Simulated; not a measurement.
# Cd3Si2: a trial structure relaxed

Where does Cd3Si2 go from the start given, Th3Ga2 type (P4/mbm, No. 127)?

Program: an electronic-structure code. Level of theory: DFT PBE, scalar-relativistic, plane waves, PAW. These are calculated values, not measurements.

## 1. The system as given

The structure is tetragonal, space group P4/mbm (No. 127). Conventional cell: a = 7.435 Å, b = 7.435 Å, c = 3.926 Å, α = 90.00°, β = 90.00°, γ = 90.00°. Cd (site symmetry 4/m) has 4 Si at 2.98 Å and 8 Cd at 3.37 Å as nearest neighbours. Cd (site symmetry m2m) is surrounded by 6 Si at 2.92 to 2.97 Å. Around Si (site symmetry m2m) lie 1 Si at 2.47 Å and 8 Cd at 2.92 to 2.98 Å.

As a file:

```
Cd Si
1.0
     7.43514    0.00000    0.00000
     0.00000    7.43514    0.00000
     0.00000    0.00000    3.92575
Cd Si
6 4
Cartesian
  0.0000 0.0000 0.0000
  3.7176 3.7176 0.0000
  1.3145 5.0321 1.9629
  2.4030 1.3145 1.9629
  6.1206 2.4030 1.9629
  5.0321 6.1206 1.9629
  2.8454 6.5630 0.0000
  0.8721 2.8454 0.0000
  4.5897 0.8721 0.0000
  6.5630 4.5897 0.0000
```

## 2. Quick check of gap, pressure and forces

input.yaml reads:

```yaml
crystal:
  lattice:
    - [7.4351357951, 0.0, 0.0]
    - [0.0, 7.4351357951, 0.0]
    - [0.0, 0.0, 3.9257516998]
  atoms:
    - { symbol: Cd, position: [0.0, 0.0, 0.0] }
    - { symbol: Cd, position: [0.5, 0.5, 0.0] }
    - { symbol: Cd, position: [0.1768, 0.6768, 0.5] }
    - { symbol: Cd, position: [0.3232, 0.1768, 0.5] }
    - { symbol: Cd, position: [0.8232, 0.3232, 0.5] }
    - { symbol: Cd, position: [0.6768, 0.8232, 0.5] }
    - { symbol: Si, position: [0.3827, 0.8827, 0.0] }
    - { symbol: Si, position: [0.1173, 0.3827, 0.0] }
    - { symbol: Si, position: [0.6173, 0.1173, 0.0] }
    - { symbol: Si, position: [0.8827, 0.6173, 0.0] }
basis:
  ecutwfc: 420
kpoints:
  mp_grid: { grid: [4, 4, 6] }
hamiltonian:
  xc: pbe
scf:
  occupations: { method: gaussian, width: 0.1 }
  lower_state_search: "off"
output:
  forces: true
  stress: true
  eigenvalues: true
```

Log, cut to the lines that bear on the results:

```text
[...]
SCF converged after 7 iterations
Free energy (F): -52066.405917 eV
[...]
E sigma→0 (E₀):  -52066.396270 eV
Entropy (-TS):   -0.019293 eV (-1.929 meV/atom)
Fermi energy:    11.050865 eV
[...]
--- Forces (eV/Å), atoms counted from 1 ---
  atom   1  Cd     0.00000000     0.00000000     0.00000000
  atom   2  Cd     0.00000000     0.00000000     0.00000000
  atom   3  Cd     0.12195343     0.12195343     0.00000000
  atom   4  Cd    -0.12195343     0.12195343     0.00000000
  atom   5  Cd    -0.12195343    -0.12195343     0.00000000
  atom   6  Cd     0.12195343    -0.12195343     0.00000000
  atom   7  Si     0.08495953     0.08495953     0.00000000
  atom   8  Si    -0.08495953     0.08495953     0.00000000
[...]
--- Stress (GPa, compression-positive) ---
       -3.229313       0.000000       0.000000
        0.000000      -3.229313       0.000000
        0.000000       0.000000       2.538335
  P = ⅓ Tr σ = -1.3068 GPa (-13.068 kbar)
--- Band table (eV; the first three rows and the last of 24) ---
[...]
```

It took 22 s on 1 thread of an Arm CPU, shared host; peak memory 0.6 GiB.

Read-out: pressure -1.3 GPa, largest force 0.17 eV/Å, gap on this mesh none (metal). By this gap the next run takes a mesh of 6×6×10.

## 3. Full relaxation

input.yaml, as its differences from that of step 2:

```diff
@@ -19,3 +19,3 @@
 kpoints:
-  mp_grid: { grid: [4, 4, 6] }
+  mp_grid: { grid: [6, 6, 10] }
 hamiltonian:
@@ -24,3 +24,2 @@
   occupations: { method: gaussian, width: 0.1 }
-  lower_state_search: "off"
 output:
@@ -29 +28,6 @@
   eigenvalues: true
+relax:
+  adjacent_minimum: "off"
+  f_tol: 0.01
+  max_steps: 80
+  cell: { stress_tol: 0.05 }
```

Log:

```text
Warning: RAYON_NUM_THREADS=1 ignored (pool sized by the plan → 1); use --threads N
Engine: dft, aarch64-unknown-linux-gnu
Pseudopotentials: kind: paw
Pseudopotential: Cd, paw, valence charge 20, recommended cutoff 420 eV (normal), Cd.paw
Pseudopotential: Si, paw, valence charge 4, recommended cutoff 420 eV (normal), Si.paw
Functional definition: PBE
  parameter kappa = 0.804
  parameter beta = 0.06672455060314922
  exchange = pbe_x(kappa = kappa, mu = beta*pi^2/3)
  correlation = pbe_c(beta = beta)
Crystal: 10 atoms, lattice volume = 217.020 Å³
Basis set: ecut = 420 eV, 4237 PW (Γ), exchange–correlation on 100×100×54 points (8 copies of the dense FFT grid, shifted against one another)
Bands: 82, of which v1, the nominal top of the filled ones, is band 68 counted from 1 (67 counted from 0)
Symmetry: 16 space group operations
Space group: P4/mbm (ITA 127), of the structure as read, at distance tolerance 6.0e-5 Å
k-points: 60 of 360
Non-local potential: Cd, projectors of the file, l = 0: 3, l = 1: 2, l = 2: 2, l = 3: 1
Non-local potential: Si, projectors of the file, l = 0: 2, l = 1: 2, l = 2: 2
PAW form: soft (Blöchl's): semilocal exchange-correlation on the pseudo side does not see the compensation charge
PAW one-centre angular grid: Cd, 590 points (default); XC on 64 Gauss nodes
PAW one-centre angular grid: Si, 110 points (default); XC on 64 Gauss nodes
Initial density: superposition of atomic densities (neutral atoms: chi_scale 0, normalization atom), corrected by the library's trained network
Initial wavefunctions: pseudopotential atomic-orbital guess
Functional: x = pbe(κ = 0.804, μ = 0.2195149727645171), c = pbe(β = 0.06672455060314922)
SCF iter   1: F=—  HF=-52066.533463 eV  |F-HF|=—  |Δ(HF+E_count)|=         —  Δρ=1.63e-3  dr2=9.62e-3  ethr=1.77e-3  ⟨swp⟩=6.0  Hψ=17292  notcnv=0  defer=49
preconditioner: auto → Kerker (q_TF=auto, 2.524 Å⁻¹)  [metal: Δε(μ)=0.006 eV  Ē_g=10.239 eV  σ=0.100 eV  W_gap=0.03  n_scr=66 (ndim 8)  ℏωp=23.6 eV  f_vac=0.000  D(μ)=4.33/eV (n_scr^D=30)]
SCF iter   2: F=—  HF=-52066.536025 eV  |F-HF|=—  |Δ(HF+E_count)|=   2.56e-3  Δρ=1.00e-3  dr2=4.25e-3  ethr=7.07e-6  ⟨swp⟩=2.1  Hψ=8250  notcnv=0  defer=58
SCF iter   3: F=—  HF=-52066.535401 eV  |F-HF|=—  |Δ(HF+E_count)|=   6.24e-4  Δρ=2.73e-4  dr2=3.14e-4  ethr=3.13e-6  ⟨swp⟩=2.0  Hψ=7130  notcnv=0  defer=58
SCF iter   4: F=—  HF=-52066.535327 eV  |F-HF|=—  |Δ(HF+E_count)|=   7.40e-5  Δρ=1.01e-4  dr2=4.64e-5  ethr=2.31e-7  ⟨swp⟩=2.1  Hψ=6768  notcnv=0  defer=58
SCF iter   5: F=—  HF=-52066.535190 eV  |F-HF|=—  |Δ(HF+E_count)|=   1.37e-4  Δρ=3.48e-5  dr2=5.56e-6  ethr=3.41e-8  ⟨swp⟩=2.7  Hψ=7390  notcnv=0  defer=58
SCF iter   6: F=—  HF=-52066.535189 eV  |F-HF|=—  |Δ(HF+E_count)|=   7.22e-7  Δρ=1.26e-5  dr2=6.83e-7  ethr=4.09e-9  ⟨swp⟩=2.4  Hψ=6920  notcnv=0  defer=58
SCF iter   7: F=-52066.535189 eV  HF=-52066.535189 eV  |F-HF|=6.50e-9  |Δ(HF+E_count)|=   5.39e-8  Δρ=3.55e-6  dr2=4.06e-8  ethr=7.35e-11  ⟨swp⟩=7.4  Hψ=21251  notcnv=0
SCF 1 converged in 7 iterations: F = -52066.535189 eV  dr2 = 4.06e-8
relax step   1: F+E_penalty+E_count = -52066.53518900 eV  Δ(F+E_penalty+E_count) = +0.000e0 eV  max|allowed force component| = 1.099e-1 eV/Å  Δτ_max = 0.0000 Å  P = -1.177 GPa  Ω = 217.020 Å³  (7 SCF iters, dr2 threshold 1.00e-7 eV, accepted)
Crystal: 10 atoms, lattice volume = 212.823 Å³
Basis set: ecut = 420 eV, 4133 PW (Γ), exchange–correlation on 100×100×54 points (8 copies of the dense FFT grid, shifted against one another)
Initial density: handed on by an earlier stage of this run
Initial wavefunctions: those handed on with the density
iter 1 solved again at ethr=3.12e-5 eV; its pass at ethr=3.10e-3 eV (dr2=4.24e-2 eV) is discarded
SCF iter   1: F=—  HF=-52066.829032 eV  |F-HF|=—  |Δ(HF+E_count)|=         —  Δρ=3.48e-3  dr2=4.34e-2  ethr=3.12e-5  ⟨swp⟩=2.0  Hψ=23474  notcnv=0
preconditioner: auto → Kerker (q_TF=auto, 2.532 Å⁻¹)  [metal: Δε(μ)=0.010 eV  Ē_g=10.311 eV  σ=0.100 eV  W_gap=0.05  n_scr=66 (ndim 8)  ℏωp=23.9 eV  f_vac=0.000  D(μ)=4.42/eV (n_scr^D=22)]
SCF iter   2: F=—  HF=-52066.822501 eV  |F-HF|=—  |Δ(HF+E_count)|=   6.53e-3  Δρ=2.07e-3  dr2=1.66e-2  ethr=3.12e-5  ⟨swp⟩=1.0  Hψ=4920  notcnv=0
SCF iter   3: F=—  HF=-52066.819110 eV  |F-HF|=—  |Δ(HF+E_count)|=   3.39e-3  Δρ=4.42e-4  dr2=8.78e-4  ethr=1.22e-5  ⟨swp⟩=2.0  Hψ=5747  notcnv=0
SCF iter   4: F=—  HF=-52066.818817 eV  |F-HF|=—  |Δ(HF+E_count)|=   2.94e-4  Δρ=1.92e-4  dr2=1.59e-4  ethr=6.45e-7  ⟨swp⟩=2.1  Hψ=7516  notcnv=0
SCF iter   5: F=—  HF=-52066.818784 eV  |F-HF|=—  |Δ(HF+E_count)|=   3.32e-5  Δρ=7.01e-5  dr2=1.38e-5  ethr=1.17e-7  ⟨swp⟩=2.0  Hψ=7298  notcnv=0
SCF iter   6: F=-52066.818782 eV  HF=-52066.818782 eV  |F-HF|=6.08e-8  |Δ(HF+E_count)|=   1.41e-6  Δρ=1.66e-5  dr2=6.46e-7  ethr=7.35e-10  ⟨swp⟩=4.0  Hψ=21127  notcnv=0
SCF 2 converged in 6 iterations: F = -52066.818782 eV  dr2 = 6.46e-7
relax step   2: F+E_penalty+E_count = -52066.81878219 eV  Δ(F+E_penalty+E_count) = -2.836e-1 eV  max|allowed force component| = 9.930e-2 eV/Å  Δτ_max = 0.0348 Å  P = -0.489 GPa  Ω = 212.823 Å³  energy of the carried Pulay correction = +1.255e-3 eV  (6 SCF iters, dr2 threshold 1.00e-6 eV, accepted)
Crystal: 10 atoms, lattice volume = 209.938 Å³
Basis set: ecut = 420 eV, 4083 PW (Γ), exchange–correlation on 100×100×54 points (8 copies of the dense FFT grid, shifted against one another)
iter 1 solved again at ethr=1.71e-5 eV; its pass at ethr=3.10e-3 eV (dr2=2.33e-2 eV) is discarded
SCF iter   1: F=—  HF=-52066.874223 eV  |F-HF|=—  |Δ(HF+E_count)|=         —  Δρ=2.97e-3  dr2=2.39e-2  ethr=1.71e-5  ⟨swp⟩=2.0  Hψ=23249  notcnv=0
preconditioner: auto → Kerker (q_TF=auto, 2.538 Å⁻¹)  [metal: Δε(μ)=0.006 eV  Ē_g=10.407 eV  σ=0.100 eV  W_gap=0.03  n_scr=66 (ndim 8)  ℏωp=24.0 eV  f_vac=0.000  D(μ)=3.98/eV (n_scr^D=22)]
SCF iter   2: F=—  HF=-52066.870419 eV  |F-HF|=—  |Δ(HF+E_count)|=   3.80e-3  Δρ=1.75e-3  dr2=8.65e-3  ethr=1.71e-5  ⟨swp⟩=1.0  Hψ=4923  notcnv=0
SCF iter   3: F=—  HF=-52066.868577 eV  |F-HF|=—  |Δ(HF+E_count)|=   1.84e-3  Δρ=2.93e-4  dr2=2.49e-4  ethr=6.36e-6  ⟨swp⟩=2.0  Hψ=6237  notcnv=0
SCF iter   4: F=—  HF=-52066.868288 eV  |F-HF|=—  |Δ(HF+E_count)|=   2.89e-4  Δρ=1.11e-4  dr2=4.43e-5  ethr=1.83e-7  ⟨swp⟩=2.1  Hψ=8641  notcnv=0
SCF iter   5: F=—  HF=-52066.868279 eV  |F-HF|=—  |Δ(HF+E_count)|=   8.58e-6  Δρ=3.14e-5  dr2=4.53e-6  ethr=3.25e-8  ⟨swp⟩=2.2  Hψ=6289  notcnv=0
SCF iter   6: F=-52066.868278 eV  HF=-52066.868278 eV  |F-HF|=3.10e-8  |Δ(HF+E_count)|=   9.09e-7  Δρ=9.85e-6  dr2=2.86e-7  ethr=7.35e-10  ⟨swp⟩=6.2  Hψ=20317  notcnv=0
SCF 3 converged in 6 iterations: F = -52066.868278 eV  dr2 = 2.86e-7
relax step   3: F+E_penalty+E_count = -52066.86827828 eV  Δ(F+E_penalty+E_count) = -4.950e-2 eV  max|allowed force component| = 1.105e-1 eV/Å  Δτ_max = 0.0516 Å  P = +0.472 GPa  Ω = 209.938 Å³  energy of the carried Pulay correction = +2.132e-3 eV  (6 SCF iters, dr2 threshold 1.00e-6 eV, accepted)
[... 10 lines left out ...]
relax step   4: F+E_penalty+E_count = -52066.87408117 eV  Δ(F+E_penalty+E_count) = -5.803e-3 eV  max|allowed force component| = 8.688e-3 eV/Å  Δτ_max = 0.0431 Å  P = -0.304 GPa  Ω = 212.536 Å³  energy of the carried Pulay correction = +1.342e-3 eV  (5 SCF iters, dr2 threshold 9.67e-7 eV, accepted)
[... 10 lines left out ...]
relax step   5: F+E_penalty+E_count = -52066.87583848 eV  Δ(F+E_penalty+E_count) = -1.757e-3 eV  max|allowed force component| = 8.985e-3 eV/Å  Δτ_max = 0.0098 Å  P = +0.011 GPa  Ω = 211.243 Å³  energy of the carried Pulay correction = +1.734e-3 eV  (5 SCF iters, dr2 threshold 2.51e-7 eV, accepted)
Basis set: ecut = 420 eV, 4107 PW (Γ), exchange–correlation on 96×96×60 points (8 copies of the dense FFT grid, shifted against one another)
Initial wavefunctions: pseudopotential atomic-orbital guess (no wavefunctions were taken with the density)
iter 1 solved again at ethr=8.96e-8 eV; its pass at ethr=3.10e-3 eV (dr2=1.22e-4 eV) is discarded
SCF iter   1: F=—  HF=-52066.874519 eV  |F-HF|=—  |Δ(HF+E_count)|=         —  Δρ=1.64e-4  dr2=8.47e-6  ethr=8.96e-8  ⟨swp⟩=3.0  Hψ=30040  notcnv=0
preconditioner: auto → Kerker (q_TF=auto, 2.535 Å⁻¹)  [metal: Δε(μ)=0.004 eV  Ē_g=10.409 eV  σ=0.100 eV  W_gap=0.02  n_scr=66 (ndim 8)  ℏωp=24.0 eV  f_vac=0.000  D(μ)=4.20/eV (n_scr^D=22)]
SCF iter   2: F=—  HF=-52066.874656 eV  |F-HF|=—  |Δ(HF+E_count)|=   1.36e-4  Δρ=8.56e-5  dr2=2.42e-6  ethr=6.23e-9  ⟨swp⟩=2.8  Hψ=9506  notcnv=0
SCF iter   3: F=—  HF=-52066.874662 eV  |F-HF|=—  |Δ(HF+E_count)|=   6.12e-6  Δρ=1.22e-5  dr2=5.77e-8  ethr=1.78e-9  ⟨swp⟩=2.0  Hψ=7505  notcnv=0
SCF iter   4: F=—  HF=-52066.874662 eV  |F-HF|=—  |Δ(HF+E_count)|=   1.28e-7  Δρ=1.70e-6  dr2=5.47e-9  ethr=4.24e-11  ⟨swp⟩=2.0  Hψ=8621  notcnv=0
SCF iter   5: F=—  HF=-52066.874662 eV  |F-HF|=—  |Δ(HF+E_count)|=   2.27e-9  Δρ=3.80e-7  dr2=7.61e-10  ethr=4.03e-12  ⟨swp⟩=3.0  Hψ=8728  notcnv=0
SCF iter   6: F=-52066.874662 eV  HF=-52066.874662 eV  |F-HF|=4.37e-11  |Δ(HF+E_count)|=  7.28e-11  Δρ=1.33e-7  dr2=7.05e-11  ethr=1.00e-12  ⟨swp⟩=3.3  Hψ=17234  notcnv=0
SCF 6 converged in 6 iterations: F = -52066.874662 eV  dr2 = 7.05e-11
relax step   6: F+E_penalty+E_count = -52066.87466221 eV  Δ(F+E_penalty+E_count) = +1.176e-3 eV  max|allowed force component| = 8.998e-3 eV/Å  Δτ_max = 0.0000 Å  P = +0.011 GPa  Ω = 211.243 Å³  stress off target by 3.36e-2 GPa  SCF on the basis re-selected at this cell (its energy is not comparable with the rows above)  (6 SCF iters)
basis re-selected at this cell: Δ(F+E_penalty+E_count) = +1.176e-3 eV, ΔP = -0.001 GPa vs the last step (what re-selecting the basis moved, of the pressure what is left beyond the Pulay correction that the steps carried, after the strain that the cell walked since its last selection, with what the two solves' SCF thresholds leave and, on support functions, any second-order correction that the steps lacked; it is no measure of the basis error at this ecutwfc). The dense FFT grid was sized anew with the basis: this SCF ran on 48×48×30 points, the steps before it on 50×50×27, so part of this shift can come from that change (see relax.cell in the input reference). This SCF's stress stands 3.36e-2 GPa from its target on what of the cell is left free (relax.cell.stress_tol is 5.00e-2 GPa) and its largest allowed force component is 9.00e-3 eV/Å (relax.f_tol is 1.00e-2 eV/Å): within both
SCF converged after 6 iterations
Free energy (F): -52066.874662 eV
Harris-Foulkes:  -52066.874662 eV  (|F-HF|=4.37e-11)
Internal energy: -52066.853661 eV  (E = F + TS)
E sigma→0 (E₀):  -52066.864162 eV
Entropy (-TS):   -0.021001 eV (-2.100 meV/atom)
Fermi energy:    11.486471 eV
--- Per-component energies (eV) ---
  E_band       = -2624.159950
  E_kinetic    = 3182.887434
  E_local      = -21067.486397  (includes V_loc(G=0)·N_el)
  E_nonlocal   = 298.308264
  E_hartree    = 9859.971624
  E_xc         = -1280.545139
  E_vxc        = -1515.861102  (∫ρ·V_xc dr)
  E_paw        = -26543.936491  (= ΣΔE_a)
  E_vpaw       = -3241.951586  (= ΣTr[D̂ρ^β])
  E_aug_tail   = 0.000108  (compensation charges beyond the density's cutoff)
  E_ewald      = -16516.053063
  E_smearing   = -0.021001  (= −TS)
  E_closure    = 0.000000  (closes the sum)
  Σ components = -52066.874662   (vs F -52066.874662, Δ=0.00e0)
--- Forces (eV/Å), atoms counted from 1 ---
  atom   1  Cd     0.00000000     0.00000000    -0.00000000
  atom   2  Cd     0.00000000    -0.00000000    -0.00000000
  atom   3  Cd    -0.00157810    -0.00157810    -0.00000000
  atom   4  Cd     0.00157810    -0.00157810    -0.00000000
  atom   5  Cd     0.00157810     0.00157810     0.00000000
  atom   6  Cd    -0.00157810     0.00157810     0.00000000
  atom   7  Si     0.00899778     0.00899778    -0.00000000
  atom   8  Si    -0.00899778     0.00899778    -0.00000000
  atom   9  Si    -0.00899778    -0.00899778     0.00000000
  atom  10  Si     0.00899778    -0.00899778     0.00000000
  max |Σ_I F_I| component: 2.78e-17 eV/Å
--- Stress (GPa, compression-positive) ---
       -0.001049      -0.000000      -0.000000
       -0.000000      -0.001049      -0.000000
       -0.000000      -0.000000       0.033631
  P = ⅓ Tr σ = 0.0105 GPa (0.105 kbar)
--- Band table (eV; the first three rows and the last of 60) ---
  k-point 0: bands = ["-91.4995", "-91.4995", "-91.3387", "-91.3386", "-91.3386", "-91.3385", "-52.5786", "-52.5785", "-52.5401", "-52.5401", "-52.5400", "-52.5400", "-52.4115", "-52.4105", "-52.4105", "-52.4096", "-52.3884", "-52.3883", "-52.3883", "-52.3882", "-52.3862", "-52.3846", "-52.3846", "-52.3842", "0.5907", "1.5694", "2.2252", "2.2424", "2.2424", "2.2698", "2.3948", "2.4490", "2.4490", "2.4662", "2.4902", "2.5518", "2.5518", "2.5543", "2.5926", "2.5926", "2.6053", "2.6596", "2.6801", "2.7337", "2.7923", "2.8009", "2.8009", "2.8056", "2.8056", "2.8302", "2.8810", "2.9600", "2.9696", "3.1072", "3.1072", "3.3412", "4.4813", "4.4813", "5.9472", "7.0798", "7.4881", "7.4881", "8.2022", "9.2543", "11.5599", "11.6042", "12.5753", "12.5753", "12.6107", "13.2286", "13.3261", "13.3261", "13.5189", "14.4959", "14.4959", "15.4806", "15.5155", "15.5155", "15.5862", "15.6424", "15.9179", "16.1938"]
  k-point 1: bands = ["-91.4995", "-91.4995", "-91.3387", "-91.3386", "-91.3386", "-91.3385", "-52.5786", "-52.5786", "-52.5401", "-52.5401", "-52.5400", "-52.5400", "-52.4115", "-52.4105", "-52.4105", "-52.4096", "-52.3884", "-52.3883", "-52.3883", "-52.3882", "-52.3862", "-52.3846", "-52.3846", "-52.3842", "0.6540", "1.5085", "2.2427", "2.2427", "2.2458", "2.2809", "2.4182", "2.4639", "2.4639", "2.4959", "2.5068", "2.5231", "2.5231", "2.5586", "2.5623", "2.6152", "2.6152", "2.6369", "2.7078", "2.7194", "2.7730", "2.7730", "2.7775", "2.8453", "2.8453", "2.8738", "2.8813", "2.9615", "2.9637", "3.0709", "3.0709", "3.4107", "4.5490", "4.5490", "6.0637", "7.0697", "7.5781", "7.5781", "8.2594", "8.6243", "10.6677", "11.6467", "11.6467", "12.3896", "13.2857", "13.4448", "13.5450", "13.9807", "13.9807", "14.0748", "14.5379", "14.5379", "14.8593", "15.5066", "15.5989", "15.5989", "15.8743", "15.8743"]
  k-point 2: bands = ["-91.4995", "-91.4995", "-91.3387", "-91.3386", "-91.3386", "-91.3385", "-52.5786", "-52.5786", "-52.5401", "-52.5401", "-52.5400", "-52.5400", "-52.4115", "-52.4106", "-52.4106", "-52.4096", "-52.3885", "-52.3883", "-52.3883", "-52.3883", "-52.3862", "-52.3846", "-52.3846", "-52.3842", "0.8334", "1.3807", "2.2493", "2.2493", "2.3080", "2.3120", "2.4276", "2.4276", "2.4755", "2.4773", "2.4906", "2.5472", "2.5472", "2.5706", "2.5886", "2.6043", "2.6532", "2.6532", "2.6843", "2.7415", "2.7415", "2.7468", "2.7612", "2.8544", "2.8889", "2.8889", "2.9473", "2.9630", "2.9658", "2.9975", "2.9975", "3.6374", "4.7327", "4.7327", "6.3980", "6.7864", "7.8356", "7.8356", "7.9380", "8.4319", "9.4682", "10.4669", "10.4669", "12.5953", "13.1821", "13.4189", "13.6160", "13.7313", "13.8496", "13.8496", "14.5421", "14.5421", "14.6848", "15.2374", "15.2374", "15.2942", "16.8408", "16.9054"]
  k-point 59: bands = ["-91.4995", "-91.4995", "-91.3386", "-91.3386", "-91.3386", "-91.3386", "-52.5788", "-52.5788", "-52.5401", "-52.5401", "-52.5400", "-52.5400", "-52.4106", "-52.4106", "-52.4105", "-52.4105", "-52.3885", "-52.3885", "-52.3884", "-52.3884", "-52.3852", "-52.3852", "-52.3846", "-52.3846", "1.5919", "1.5919", "1.9241", "1.9241", "2.3508", "2.3508", "2.3605", "2.3605", "2.4575", "2.4575", "2.4986", "2.4986", "2.5606", "2.5606", "2.6579", "2.6579", "2.7211", "2.7211", "2.7450", "2.7450", "2.8265", "2.8265", "2.8598", "2.8598", "2.8822", "2.8822", "2.9029", "2.9029", "2.9548", "2.9548", "3.5067", "3.5067", "5.2191", "5.2191", "6.3707", "6.3707", "6.9490", "6.9490", "9.0648", "9.0648", "9.3747", "9.3747", "10.9211", "10.9211", "12.4731", "12.4731", "12.5308", "12.5308", "12.5362", "12.5362", "13.9968", "13.9968", "14.3851", "14.3851", "15.7359", "15.7359", "15.8369", "15.8369"]
--- Relaxed structure (5 steps of the walk, 5 accepted, 1 SCFs on fresh bases) ---
  F+E_penalty+E_count = -52066.87466221 eV   max|allowed force component| = 8.998e-3 eV/Å   (the final SCF, on the basis selected at the relaxed cell)
  cell:  # Å, volume = 211.2426 Å³
    - [7.068380680532209, 1.90627622666452e-33, 0.0]
    - [-1.90627622666452e-33, 7.068380680532209, 0.0]
    - [0.0, 0.0, 4.228065783506113]
  atoms:
    - { symbol: Cd, position: [-2.1581572408348366e-19, -1.1082429074557328e-19, 0.0] }
    - { symbol: Cd, position: [0.49999999999999994, 0.49999999999999994, 0.0] }
    - { symbol: Cd, position: [0.18818317842773877, 0.6881831784277387, 0.5] }
    - { symbol: Cd, position: [0.31181682157226115, 0.18818317842773877, 0.5] }
    - { symbol: Cd, position: [0.8118168215722612, 0.31181682157226115, 0.5] }
    - { symbol: Cd, position: [0.6881831784277387, 0.8118168215722612, 0.5] }
    - { symbol: Si, position: [0.38171640910582755, 0.8817164091058275, 0.0] }
    - { symbol: Si, position: [0.11828359089417241, 0.38171640910582755, 0.0] }
    - { symbol: Si, position: [0.6182835908941725, 0.11828359089417241, 0.0] }
    - { symbol: Si, position: [0.8817164091058275, 0.6182835908941725, 0.0] }
```

It took 6.6 min on 1 thread of an Arm CPU, shared host; peak memory 0.93 GiB.

Relaxation path:

| step | energy from step 1 (eV/cell) | largest force component (eV/Å) | pressure (GPa) | volume (Å³) |
| --- | --- | --- | --- | --- |
| 1 | 0.0000 | 0.1099 | -1.18 | 217.02 |
| 2 | -0.2836 | 0.0993 | -0.49 | 212.82 |
| 3 | -0.3331 | 0.1105 | 0.47 | 209.94 |
| 4 | -0.3389 | 0.0087 | -0.30 | 212.54 |
| 5 | -0.3406 | 0.0090 | 0.01 | 211.24 |
| 6 | -0.3395 | 0.0090 | 0.01 | 211.24 |

Step 1 is the start. Step 6 repeats the geometry before it on a plane-wave basis chosen anew for that cell, so its energy need not be comparable with the rows above.

|  | before | after | change |
| --- | --- | --- | --- |
| a (Å) | 7.435 | 7.068 | -4.9 % |
| b (Å) | 7.435 | 7.068 | -4.9 % |
| c (Å) | 3.926 | 4.228 | +7.7 % |
| volume (Å³/atom) | 21.70 | 21.12 | -2.7 % |
| shortest distance (Å) | 2.467 | 2.365 | -4.1 % |
| space group (0.01 Å) | P4/mbm | P4/mbm | same |

Forces and stress were held to the start's 16 operations: a distortion of lower symmetry was not tested.

(Continued in part 2 of 2.)
